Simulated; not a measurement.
# Tl2GaPtC6N6: what a guessed cell relaxes into, part 2 of 3

The task: take a trial cell of Tl2GaPtC6N6 to zero force and stress.

DFT PBE, scalar-relativistic, plane waves, PAW. The steps go on from the part before.

## 4. A loose first relaxation

input.yaml

```yaml
crystal:
  lattice:
    - [0.0, 5.0735, 5.0735]
    - [5.0735, 0.0, 5.0735]
    - [5.0735, 5.0735, 0.0]
  atoms:
    - { symbol: Tl, position: [0.25, 0.25, 0.25] }
    - { symbol: Tl, position: [0.75, 0.75, 0.75] }
    - { symbol: Ga, position: [0.0, 0.0, 0.0] }
    - { symbol: Pt, position: [0.5, 0.5, 0.5], spin: 1.0 }
    - { symbol: C, position: [0.81314674, 0.18685326, 0.18685326] }
    - { symbol: C, position: [0.18685326, 0.81314674, 0.18685326] }
    - { symbol: C, position: [0.18685326, 0.18685326, 0.81314674] }
    - { symbol: C, position: [0.18685326, 0.81314674, 0.81314674] }
    - { symbol: C, position: [0.81314674, 0.18685326, 0.81314674] }
    - { symbol: C, position: [0.81314674, 0.81314674, 0.18685326] }
    - { symbol: "N", position: [0.69784173, 0.30215827, 0.30215827] }
    - { symbol: "N", position: [0.30215827, 0.69784173, 0.30215827] }
    - { symbol: "N", position: [0.30215827, 0.30215827, 0.69784173] }
    - { symbol: "N", position: [0.30215827, 0.69784173, 0.69784173] }
    - { symbol: "N", position: [0.69784173, 0.30215827, 0.69784173] }
    - { symbol: "N", position: [0.69784173, 0.69784173, 0.30215827] }
basis:
  ecutwfc: 420
kpoints:
  mp_grid: { grid: [4, 4, 4] }
hamiltonian:
  xc: pbe
scf:
  occupations: { method: gaussian, width: 0.1 }
  lower_state_search: "off"
output:
  forces: true
  stress: true
  eigenvalues: true
  populations: true
magnetization:
  spin_polarized: true
relax:
  adjacent_minimum: "off"
  f_tol: 0.04
  max_steps: 70
  cell: { stress_tol: 0.4 }
```

Run with:

```console
$ dft run input.yaml --threads 1 --pin off --max-ram 2560MiB --backend cpu --events-out ev --progress --plain --runs-dir out
```

The program printed:

```text
Warning: RAYON_NUM_THREADS=1 ignored (pool sized by the plan → 1); use --threads N
Engine: dft, x86_64-unknown-linux-gnu
Pseudopotentials: kind: paw
Pseudopotential: Tl, paw, valence charge 13, recommended cutoff 420 eV (normal), Tl.paw
Pseudopotential: Ga, paw, valence charge 13, recommended cutoff 420 eV (normal), Ga.paw
Pseudopotential: Pt, paw, valence charge 18, recommended cutoff 420 eV (normal), Pt.paw
Pseudopotential: C, paw, valence charge 4, recommended cutoff 420 eV (normal), C.paw
Pseudopotential: N, paw, valence charge 5, recommended cutoff 420 eV (normal), N.paw
Functional definition: PBE
  parameter kappa = 0.804
  parameter beta = 0.06672455060314922
  exchange = pbe_x(kappa = kappa, mu = beta*pi^2/3)
  correlation = pbe_c(beta = beta)
Crystal: 16 atoms, lattice volume = 261.188 Å³
Basis set: ecut = 420 eV, 5029 PW (Γ), exchange–correlation on 96×96×96 points (8 copies of the dense FFT grid, shifted against one another)
Bands: 72, of which v1, the nominal top of the filled ones, is band 56 counted from 1 (55 counted from 0)
Symmetry: 48 space group operations
Space group: Fm-3m (ITA 225), of the structure as read, at distance tolerance 6.4e-5 Å
Magnetic group: BNS 225.116 (UNI 1618), of the structure as read, at distance tolerance 6.4e-5 Å
k-points: 8 of 64
Non-local potential: Tl, projectors of the file, l = 0: 2, l = 1: 2, l = 2: 2, l = 3: 1
Non-local potential: Ga, projectors of the file, l = 0: 2, l = 1: 2, l = 2: 3, l = 3: 1
Non-local potential: Pt, projectors of the file, l = 0: 3, l = 1: 2, l = 2: 2, l = 3: 1
Non-local potential: C, projectors of the file, l = 0: 2, l = 1: 2, l = 2: 1
Non-local potential: N, projectors of the file, l = 0: 2, l = 1: 2, l = 2: 1
PAW form: soft (Blöchl's): semilocal exchange-correlation on the pseudo side does not see the compensation charge
PAW one-centre angular grid: Tl, 590 points (default); XC on 64 Gauss nodes
PAW one-centre angular grid: Ga, 590 points (default); XC on 64 Gauss nodes
PAW one-centre angular grid: Pt, 590 points (default); XC on 64 Gauss nodes
PAW one-centre angular grid: C, 110 points (default); XC on 64 Gauss nodes
PAW one-centre angular grid: N, 110 points (default); XC on 64 Gauss nodes
Starting moments: Σ|m| = 1 μB on 1 of 16 sites
Initial wavefunctions: pseudopotential atomic-orbital guess
Functional: x = pbe(κ = 0.804, μ = 0.2195149727645171), c = pbe(β = 0.06672455060314922)
SCF iter   1: F=—  HF=-43019.209711 eV  |F-HF|=—  |Δ(HF+E_count)|=         —  Δρ=1.02e-1 (↑1.02e-1 ↓8.39e-2)  dr2=2.32e2  dr2_m=3.99e-1  M=0.060 μB ∫|m|=0.349 μB  β_m=0.30  ethr=3.10e-3  ⟨swp⟩=7.2  Hψ=4917  notcnv=0
preconditioner: auto → Kerker (q_TF=auto, 2.366 Å⁻¹)  [metal: Δε(μ)=0.004 eV  Ē_g=13.586 eV  σ=0.100 eV  W_gap=0.02  n_scr=58 (ndim 8)  ℏωp=23.3 eV  f_vac=0.022  D(μ)=9.65/eV (n_scr^D=64)]
spin=Collinear: Kerker preconditioning applied to the charge; magnetization (m = ρ↑ − ρ↓) channel mixes plain (no charge-response kernel on spin).
SCF iter   2: F=—  HF=-42995.443023 eV  |F-HF|=—  |Δ(HF+E_count)|=    2.38e1  Δρ=4.42e-2 (↑4.42e-2 ↓3.83e-2)  dr2=3.48e1  dr2_m=2.34e-1  M=0.062 μB ∫|m|=0.166 μB  β_m=0.30  ethr=3.10e-3  ⟨swp⟩=4.0  Hψ=2608  notcnv=0  defer=125
SCF iter   3: F=—  HF=-42991.585442 eV  |F-HF|=—  |Δ(HF+E_count)|=    3.86e0  Δρ=3.68e-2 (↑3.68e-2 ↓3.01e-2)  dr2=1.28e1  dr2_m=1.39e-1  M=1.032 μB ∫|m|=1.041 μB  β_m=1.00  ethr=3.10e-3  ⟨swp⟩=2.6  Hψ=1956  notcnv=0  defer=142
SCF iter   4: F=—  HF=-42992.002224 eV  |F-HF|=—  |Δ(HF+E_count)|=   4.17e-1  Δρ=3.71e-2 (↑3.71e-2 ↓2.12e-2)  dr2=2.22e1  dr2_m=2.46e-1  M=0.214 μB ∫|m|=0.256 μB  β_m=0.30  ethr=3.10e-3  ⟨swp⟩=3.1  Hψ=2424  notcnv=0  defer=110
SCF iter   5: F=—  HF=-42989.549703 eV  |F-HF|=—  |Δ(HF+E_count)|=    2.45e0  Δρ=2.36e-2 (↑2.36e-2 ↓1.25e-2)  dr2=7.58e0  dr2_m=8.58e-2  M=0.278 μB ∫|m|=0.304 μB  β_m=0.30  ethr=3.10e-3  ⟨swp⟩=2.4  Hψ=1943  notcnv=0  defer=132
SCF iter   6: F=—  HF=-42989.969922 eV  |F-HF|=—  |Δ(HF+E_count)|=   4.20e-1  Δρ=2.99e-2 (↑2.99e-2 ↓2.14e-2)  dr2=1.22e1  dr2_m=5.03e-2  M=0.962 μB ∫|m|=0.995 μB  β_m=1.00  ethr=3.10e-3  ⟨swp⟩=2.6  Hψ=1929  notcnv=0  defer=99
SCF iter   7: F=—  HF=-42989.127856 eV  |F-HF|=—  |Δ(HF+E_count)|=   8.42e-1  Δρ=1.13e-2 (↑1.13e-2 ↓6.83e-3)  dr2=1.37e-1  dr2_m=1.76e-1  M=1.601 μB ∫|m|=1.623 μB  β_m=1.00  ethr=3.10e-3  ⟨swp⟩=2.1  Hψ=1405  notcnv=0  defer=93
SCF iter   8: F=—  HF=-42989.268168 eV  |F-HF|=—  |Δ(HF+E_count)|=   1.40e-1  Δρ=1.45e-2 (↑1.45e-2 ↓4.77e-3)  dr2=1.68e0  dr2_m=7.22e-2  M=1.199 μB ∫|m|=1.237 μB  β_m=0.30  ethr=1.23e-4  ⟨swp⟩=2.4  Hψ=2227  notcnv=0  defer=99
SCF iter   9: F=—  HF=-42989.223363 eV  |F-HF|=—  |Δ(HF+E_count)|=   4.48e-2  Δρ=1.02e-2 (↑1.02e-2 ↓1.56e-3)  dr2=4.69e-1  dr2_m=7.67e-2  M=1.975 μB ∫|m|=2.010 μB  β_m=1.00  ethr=1.23e-4  ⟨swp⟩=2.1  Hψ=2159  notcnv=0  defer=96
SCF iter  10: F=—  HF=-42989.211287 eV  |F-HF|=—  |Δ(HF+E_count)|=   1.21e-2  Δρ=3.50e-3 (↑3.50e-3 ↓2.44e-3)  dr2=2.08e-1  dr2_m=1.14e-3  M=1.981 μB ∫|m|=2.049 μB  β_m=1.00  ethr=1.23e-4  ⟨swp⟩=1.6  Hψ=1340  notcnv=0  defer=90
SCF iter  11: F=—  HF=-42989.215054 eV  |F-HF|=—  |Δ(HF+E_count)|=   3.77e-3  Δρ=3.21e-3 (↑3.21e-3 ↓1.43e-3)  dr2=1.34e-2  dr2_m=1.24e-2  M=1.720 μB ∫|m|=1.824 μB  β_m=0.30  ethr=1.23e-4  ⟨swp⟩=1.9  Hψ=1140  notcnv=0  defer=90
Mixer restart at iter 11: flushing history
spin-set hold released at iteration 11 (site moments contracting): the magnetisation degrees of freedom join the quasi-Newton model from the next iteration; the mixer history was flushed
SCF iter  12: F=—  HF=-42989.223345 eV  |F-HF|=—  |Δ(HF+E_count)|=   8.29e-3  Δρ=1.09e-3 (↑9.16e-4 ↓1.09e-3)  dr2=2.21e-3  dr2_m=2.14e-3  M=1.785 μB ∫|m|=1.884 μB  β_m=0.39  ethr=1.21e-5  ⟨swp⟩=1.7  Hψ=1217  notcnv=0  defer=90
SCF iter  13: F=—  HF=-42989.228704 eV  |F-HF|=—  |Δ(HF+E_count)|=   5.36e-3  Δρ=1.17e-3 (↑1.17e-3 ↓6.53e-4)  dr2=1.20e-3  dr2_m=1.89e-3  M=1.750 μB ∫|m|=1.854 μB  β_m=0.65  ethr=1.99e-6  ⟨swp⟩=2.0  Hψ=1658  notcnv=0  defer=90
SCF iter  14: F=—  HF=-42989.232371 eV  |F-HF|=—  |Δ(HF+E_count)|=   3.67e-3  Δρ=9.91e-5 (↑9.91e-5 ↓7.82e-5)  dr2=1.10e-4  dr2_m=8.16e-6  M=1.751 μB ∫|m|=1.858 μB  β_m=0.83  ethr=1.08e-6  ⟨swp⟩=2.0  Hψ=1927  notcnv=0  defer=90
SCF iter  15: F=—  HF=-42989.232465 eV  |F-HF|=—  |Δ(HF+E_count)|=   9.47e-5  Δρ=5.10e-5 (↑4.52e-5 ↓5.10e-5)  dr2=4.63e-5  dr2_m=2.21e-7  M=1.747 μB ∫|m|=1.855 μB  β_m=0.73  ethr=9.93e-8  ⟨swp⟩=2.0  Hψ=1763  notcnv=0  defer=90
SCF iter  16: F=—  HF=-42989.232150 eV  |F-HF|=—  |Δ(HF+E_count)|=   3.15e-4  Δρ=2.53e-5 (↑2.53e-5 ↓2.12e-5)  dr2=4.93e-6  dr2_m=6.83e-7  M=1.745 μB ∫|m|=1.854 μB  β_m=0.87  ethr=4.18e-8  ⟨swp⟩=2.0  Hψ=1824  notcnv=0  defer=95
SCF iter  17: F=—  HF=-42989.232154 eV  |F-HF|=—  |Δ(HF+E_count)|=   4.09e-6  Δρ=1.36e-5 (↑1.36e-5 ↓7.38e-6)  dr2=1.08e-6  dr2_m=1.27e-7  M=1.744 μB ∫|m|=1.853 μB  β_m=0.92  ethr=4.44e-9  ⟨swp⟩=2.0  Hψ=1772  notcnv=0  defer=95
SCF iter  18: F=—  HF=-42989.232155 eV  |F-HF|=—  |Δ(HF+E_count)|=   2.91e-7  Δρ=8.79e-6 (↑8.79e-6 ↓5.80e-6)  dr2=4.88e-7  dr2_m=2.28e-8  M=1.744 μB ∫|m|=1.853 μB  β_m=0.74  ethr=9.69e-10  ⟨swp⟩=2.0  Hψ=1824  notcnv=0  defer=95
SCF iter  19: F=-42989.232155 eV  HF=-42989.232155 eV  |F-HF|=1.17e-8  |Δ(HF+E_count)|=   1.20e-7  Δρ=1.43e-6 (↑1.11e-6 ↓1.43e-6)  dr2=9.29e-9  dr2_m=1.77e-9  M=1.744 μB ∫|m|=1.853 μB  ethr=9.01e-11  ⟨swp⟩=9.6  Hψ=5629  notcnv=0
SCF 1 converged in 19 iterations: F = -42989.232155 eV  dr2 = 9.29e-9
relax step   1: F+E_penalty+E_count = -42989.23215460 eV  Δ(F+E_penalty+E_count) = +0.000e0 eV  max|allowed force component| = 3.150e0 eV/Å  Δτ_max = 0.0000 Å  P = +17.661 GPa  Ω = 261.188 Å³  (19 SCF iters, dr2 threshold 1.00e-7 eV, accepted)
[... from here on, the SCF cycles and remarks between the steps are left out ...]
relax step   2: F+E_penalty+E_count = -42992.49483912 eV  Δ(F+E_penalty+E_count) = -3.263e0 eV  max|allowed force component| = 1.776e0 eV/Å  Δτ_max = 0.0311 Å  P = +5.097 GPa  Ω = 300.053 Å³  energy of the carried Pulay correction = -7.928e-2 eV  (13 SCF iters, dr2 threshold 1.60e-6 eV, accepted)
relax step   3: F+E_penalty+E_count = -42993.07914966 eV  Δ(F+E_penalty+E_count) = -5.843e-1 eV  max|allowed force component| = 2.564e-1 eV/Å  Δτ_max = 0.0213 Å  P = +1.533 GPa  Ω = 323.820 Å³  energy of the carried Pulay correction = -1.226e-1 eV  (12 SCF iters, dr2 threshold 1.60e-6 eV, accepted)
relax step   4: F+E_penalty+E_count = -42993.10394781 eV  Δ(F+E_penalty+E_count) = -2.480e-2 eV  max|allowed force component| = 4.209e-2 eV/Å  Δτ_max = 0.0068 Å  P = +0.146 GPa  Ω = 330.676 Å³  energy of the carried Pulay correction = -1.345e-1 eV  (12 SCF iters, dr2 threshold 1.60e-6 eV, accepted)
relax step   5: F+E_penalty+E_count = -42993.10301566 eV  Δ(F+E_penalty+E_count) = +9.321e-4 eV  max|allowed force component| = 4.739e-3 eV/Å  Δτ_max = 0.0018 Å  P = +0.003 GPa  Ω = 331.627 Å³  energy of the carried Pulay correction = -1.361e-1 eV  (8 SCF iters, dr2 threshold 1.11e-7 eV, accepted)
relax step   6: F+E_penalty+E_count = -42993.52218532 eV  Δ(F+E_penalty+E_count) = -4.192e-1 eV  max|allowed force component| = 2.411e-2 eV/Å  Δτ_max = 0.0000 Å  P = +1.483 GPa  Ω = 331.627 Å³  stress off target by 1.48e0 GPa  SCF on the basis re-selected at this cell (its energy is not comparable with the rows above)  (8 SCF iters)
relax step   7: F+E_penalty+E_count = -42993.55992651 eV  Δ(F+E_penalty+E_count) = -3.774e-2 eV  max|allowed force component| = 3.901e-2 eV/Å  Δτ_max = 0.0095 Å  P = +0.342 GPa  Ω = 341.555 Å³  energy of the carried Pulay correction = -1.957e-2 eV  (12 SCF iters, dr2 threshold 1.60e-6 eV, accepted)
relax step   8: F+E_penalty+E_count = -42993.58082776 eV  Δ(F+E_penalty+E_count) = -2.090e-2 eV  max|allowed force component| = 4.019e-2 eV/Å  Δτ_max = 0.0000 Å  P = +0.347 GPa  Ω = 341.555 Å³  stress off target by 3.47e-1 GPa  SCF on the basis re-selected at this cell (its energy is not comparable with the rows above)  (8 SCF iters)
relax step   9: F+E_penalty+E_count = -42993.58090759 eV  Δ(F+E_penalty+E_count) = -7.983e-5 eV  max|allowed force component| = 4.199e-2 eV/Å  Δτ_max = 0.0016 Å  P = +0.426 GPa  Ω = 341.555 Å³  (9 SCF iters, dr2 threshold 1.01e-7 eV, accepted)
relax step  10: F+E_penalty+E_count = -42993.57937055 eV  Δ(F+E_penalty+E_count) = +1.537e-3 eV  max|allowed force component| = 1.032e-2 eV/Å  Δτ_max = 0.0040 Å  P = +0.037 GPa  Ω = 345.150 Å³  energy of the carried Pulay correction = -6.292e-3 eV  (13 SCF iters, dr2 threshold 4.53e-7 eV, accepted)
relax step  11: F+E_penalty+E_count = -42993.58535047 eV  Δ(F+E_penalty+E_count) = -5.980e-3 eV  max|allowed force component| = 9.972e-3 eV/Å  Δτ_max = 0.0000 Å  P = +0.039 GPa  Ω = 345.150 Å³  stress off target by 3.88e-2 GPa  SCF on the basis re-selected at this cell (its energy is not comparable with the rows above)  (6 SCF iters)
basis re-selected at this cell: Δ(F+E_penalty+E_count) = -5.980e-3 eV, ΔP = +0.001 GPa vs the last step (what re-selecting the basis moved, of the pressure what is left beyond the Pulay correction that the steps carried, after the strain that the cell walked since its last selection, with what the two solves' SCF thresholds leave and, on support functions, any second-order correction that the steps lacked; it is no measure of the basis error at this ecutwfc). This SCF's stress stands 3.88e-2 GPa from its target on what of the cell is left free (relax.cell.stress_tol is 4.00e-1 GPa) and its largest allowed force component is 9.97e-3 eV/Å (relax.f_tol is 4.00e-2 eV/Å): within both
SCF converged after 6 iterations
Magnetization: 1.6890 μB (56.3445 up, 54.6555 down)
Absolute magnetization: 1.8838 μB (∫|ρ↑−ρ↓|, with the PAW one-centre terms)
Spin contamination: 0.1073 ħ² per cell (⟨S²⟩ above its minimum at these occupations)
Per-site moments (μB) at R_I (Å): [(0.010724938351976732, 1.6386234841633704), (0.010724938351976528, 1.63862348416337), (0.00033871570091424327, 0.8845223967686777), (1.0806493882653088, 0.9293752971286257), (0.0028443446252720164, 0.4826916193615803), (0.002844344625272036, 0.4826916193615803), (0.0028443446252720416, 0.4826916193615801), (0.0028443446252720537, 0.48269161936157934), (0.002844344625272095, 0.48269161936157934), (0.002844344625272081, 0.4826916193615797), (0.038013606676717694, 0.4826916193615803), (0.03801360667671769, 0.4826916193615803), (0.03801360667671764, 0.4826916193615801), (0.038013606676717604, 0.48269161936157934), (0.03801360667671759, 0.48269161936157934), (0.03801360667671764, 0.4826916193615797)]
Free energy (F): -42993.585350 eV
Harris-Foulkes:  -42993.585350 eV  (|F-HF|=5.93e-8)
Internal energy: -42993.537596 eV  (E = F + TS)
E sigma→0 (E₀):  -42993.561473 eV
Entropy (-TS):   -0.047754 eV (-2.985 meV/atom)
Fermi energy:    4.935230 eV
--- Per-component energies (eV) ---
  E_band       = -1016.044167
  E_kinetic    = 2688.234166
  E_local      = -11850.055915  (includes V_loc(G=0)·N_el)
  E_nonlocal   = 1725.162303
  E_hartree    = 4623.829152
  E_xc         = -1414.595725
  E_vxc        = -1422.434450  (∫ρ·V_xc dr)
  E_paw        = -33133.234479  (= ΣΔE_a)
  E_vpaw       = -1404.616714  (= ΣTr[D̂ρ^β])
  E_aug_tail   = 0.000751  (compensation charges beyond the density's cutoff)
  E_ewald      = -5632.877849
  E_smearing   = -0.047754  (= −TS)
  E_closure    = 0.000000  (closes the sum)
  Σ components = -42993.585350   (vs F -42993.585350, Δ=0.00e0)
--- Forces (eV/Å), atoms counted from 1 ---
  atom   1  Tl    -0.00000000    -0.00000000    -0.00000000
  atom   2  Tl     0.00000000     0.00000000     0.00000000
  atom   3  Ga    -0.00000000     0.00000000    -0.00000000
  atom   4  Pt     0.00000000    -0.00000000    -0.00000000
  atom   5  C     -0.00997224    -0.00000000     0.00000000
  atom   6  C      0.00000000    -0.00997224    -0.00000000
  atom   7  C     -0.00000000    -0.00000000    -0.00997224
  atom   8  C      0.00997224    -0.00000000    -0.00000000
  atom   9  C      0.00000000     0.00997224     0.00000000
  atom  10  C      0.00000000    -0.00000000     0.00997224
  atom  11  N      0.00555451    -0.00000000    -0.00000000
  atom  12  N     -0.00000000     0.00555451    -0.00000000
  atom  13  N     -0.00000000    -0.00000000     0.00555451
  atom  14  N     -0.00555451     0.00000000     0.00000000
  atom  15  N      0.00000000    -0.00555451     0.00000000
  atom  16  N      0.00000000    -0.00000000    -0.00555451
  max |Σ_I F_I| component: 9.11e-18 eV/Å
--- Stress (GPa, compression-positive) ---
        0.038754       0.000000       0.000000
        0.000000       0.038754       0.000000
        0.000000       0.000000       0.038754
  P = ⅓ Tr σ = 0.0388 GPa (0.388 kbar)
--- Band table (eV; the first three rows and the last of 16) ---
  k-point 0 ↑: bands = ["-94.5925", "-48.9305", "-48.9305", "-48.9305", "-14.8957", "-14.7464", "-14.7464", "-14.7464", "-14.7213", "-14.7213", "-11.2854", "-11.2854", "-11.1227", "-11.1227", "-11.1227", "-8.5479", "-8.5479", "-8.5432", "-8.5432", "-8.5432", "-8.5423", "-8.5423", "-8.5423", "-8.5422", "-8.5422", "-6.5878", "-4.3332", "-4.1412", "-4.1412", "-3.9973", "-3.9973", "-3.9973", "-2.3764", "-2.2773", "-1.7846", "-1.7846", "-1.7846", "-1.5836", "-1.5836", "-1.5836", "-0.8032", "-0.8032", "-0.8032", "-0.7778", "-0.7778", "-0.7778", "-0.4067", "-0.4067", "-0.4067", "0.1657", "0.1657", "1.3856", "1.3856", "1.3856", "4.0504", "4.0504", "5.5657", "5.5657", "5.5657", "6.0935", "6.0935", "6.0935", "6.4895", "6.4895", "6.4895", "6.9452", "6.9878", "6.9878", "6.9878", "7.7713", "7.7713", "7.7713"]
[... 3 lines left out ...]
--- Relaxed structure (8 steps of the walk, 8 accepted, 3 SCFs on fresh bases) ---
  F+E_penalty+E_count = -42993.58535047 eV   max|allowed force component| = 9.972e-3 eV/Å   (the final SCF, on the basis selected at the relaxed cell)
  cell:  # Å, volume = 345.1502 Å³
    - [-9.146193058673368e-33, 5.567489244263962, 5.567489244263962]
    - [5.567489244263962, -2.7515006381378336e-33, 5.567489244263962]
    - [5.567489244263962, 5.567489244263962, -7.834134500576969e-33]
  atoms:
    - { symbol: Tl, position: [0.25, 0.25, 0.25] }
    - { symbol: Tl, position: [0.7499999999999999, 0.7499999999999999, 0.7499999999999999] }
    - { symbol: Ga, position: [-1.0818514828437696e-19, 2.1369905833951285e-20, 3.339047786554835e-20] }
    - { symbol: Pt, position: [0.5, 0.5, 0.5] }
    - { symbol: C, position: [0.8074269544706861, 0.19257304552931387, 0.19257304552931387] }
    - { symbol: C, position: [0.19257304552931387, 0.8074269544706861, 0.19257304552931387] }
    - { symbol: C, position: [0.19257304552931387, 0.19257304552931387, 0.8074269544706861] }
    - { symbol: C, position: [0.1925730455293141, 0.8074269544706859, 0.807426954470686] }
    - { symbol: C, position: [0.8074269544706859, 0.1925730455293141, 0.807426954470686] }
    - { symbol: C, position: [0.8074269544706859, 0.8074269544706859, 0.1925730455293141] }
    - { symbol: N, position: [0.7023381567969227, 0.29766184320307726, 0.2976618432030773] }
    - { symbol: N, position: [0.29766184320307726, 0.7023381567969227, 0.2976618432030773] }
    - { symbol: N, position: [0.29766184320307726, 0.29766184320307726, 0.7023381567969227] }
    - { symbol: N, position: [0.2976618432030774, 0.7023381567969226, 0.7023381567969227] }
    - { symbol: N, position: [0.7023381567969226, 0.2976618432030774, 0.7023381567969227] }
    - { symbol: N, position: [0.7023381567969226, 0.7023381567969226, 0.2976618432030774] }
--- Löwdin populations: 16 sites ---
  site symbol       q [e]    m [muB]
     0     Tl     12.4655     0.0223
     1     Tl     12.4655     0.0223
     2     Ga     12.6915     0.0092
     3     Pt     17.0753     1.1255
     4      C      4.0493    -0.0146
     5      C      4.0493    -0.0146
     6      C      4.0493    -0.0146
     7      C      4.0493    -0.0146
     8      C      4.0493    -0.0146
     9      C      4.0493    -0.0146
    10      N      5.2280     0.0928
    11      N      5.2280     0.0928
    12      N      5.2280     0.0928
    13      N      5.2280     0.0928
    14      N      5.2280     0.0928
    15      N      5.2280     0.0928
  spilling = 0.005752 (of n_electrons = 111.000000)
```

Run time: 11 min. Hardware: 1 thread of Intel Xeon at 2.50GHz (Skylake/Cascade Lake), shared host; peak memory 0.92 GiB.

Relaxation path:

| step | energy from step 1 (eV/cell) | largest force component (eV/Å) | pressure (GPa) | volume (Å³) |
| --- | --- | --- | --- | --- |
| 1 | 0.0000 | 3.1499 | 17.66 | 261.19 |
| 2 | -3.2627 | 1.7765 | 5.10 | 300.05 |
| 3 | -3.8470 | 0.2564 | 1.53 | 323.82 |
| 4 | -3.8718 | 0.0421 | 0.15 | 330.68 |
| 5 | -3.8709 | 0.0047 | 0.00 | 331.63 |
| 6 | -4.2900 | 0.0241 | 1.48 | 331.63 |
| 7 | -4.3278 | 0.0390 | 0.34 | 341.56 |
| 8 | -4.3487 | 0.0402 | 0.35 | 341.56 |
| 9 | -4.3488 | 0.0420 | 0.43 | 341.56 |
| 10 | -4.3472 | 0.0103 | 0.04 | 345.15 |
| 11 | -4.3532 | 0.0100 | 0.04 | 345.15 |

Step 1 is the start. Steps 6, 8, 11 each repeat the geometry before them on a plane-wave basis chosen anew, so the energy can jump there without any move.

|  | before | after | change |
| --- | --- | --- | --- |
| a (Å) | 7.175 | 7.874 | +9.7 % |
| b (Å) | 7.175 | 7.874 | +9.7 % |
| c (Å) | 7.175 | 7.874 | +9.7 % |
| volume (Å³/atom) | 16.32 | 21.57 | +32.1 % |
| shortest distance (Å) | 1.170 | 1.170 | 0.0 % |
| space group (0.01 Å) | Fm-3m | Fm-3m | same |

The run keeps the 48 symmetry operations of the start, so it could not have lowered the symmetry.

By site:

```tsv
atom	moment in the atom's sphere (μB)	Löwdin electrons
Tl1	0.01	12.47
Tl2	0.01	12.47
Ga3	0.00	12.69
Pt4	1.08	17.08
C5	0.00	4.05
C6	0.00	4.05
C7	0.00	4.05
C8	0.00	4.05
C9	0.00	4.05
C10	0.00	4.05
N11	0.04	5.23
N12	0.04	5.23
N13	0.04	5.23
N14	0.04	5.23
N15	0.04	5.23
N16	0.04	5.23
```

The Löwdin counts miss 0.64 of the 111 electrons, which the atomic orbitals do not span, so they are no charges.

[end of part 2 of 3]
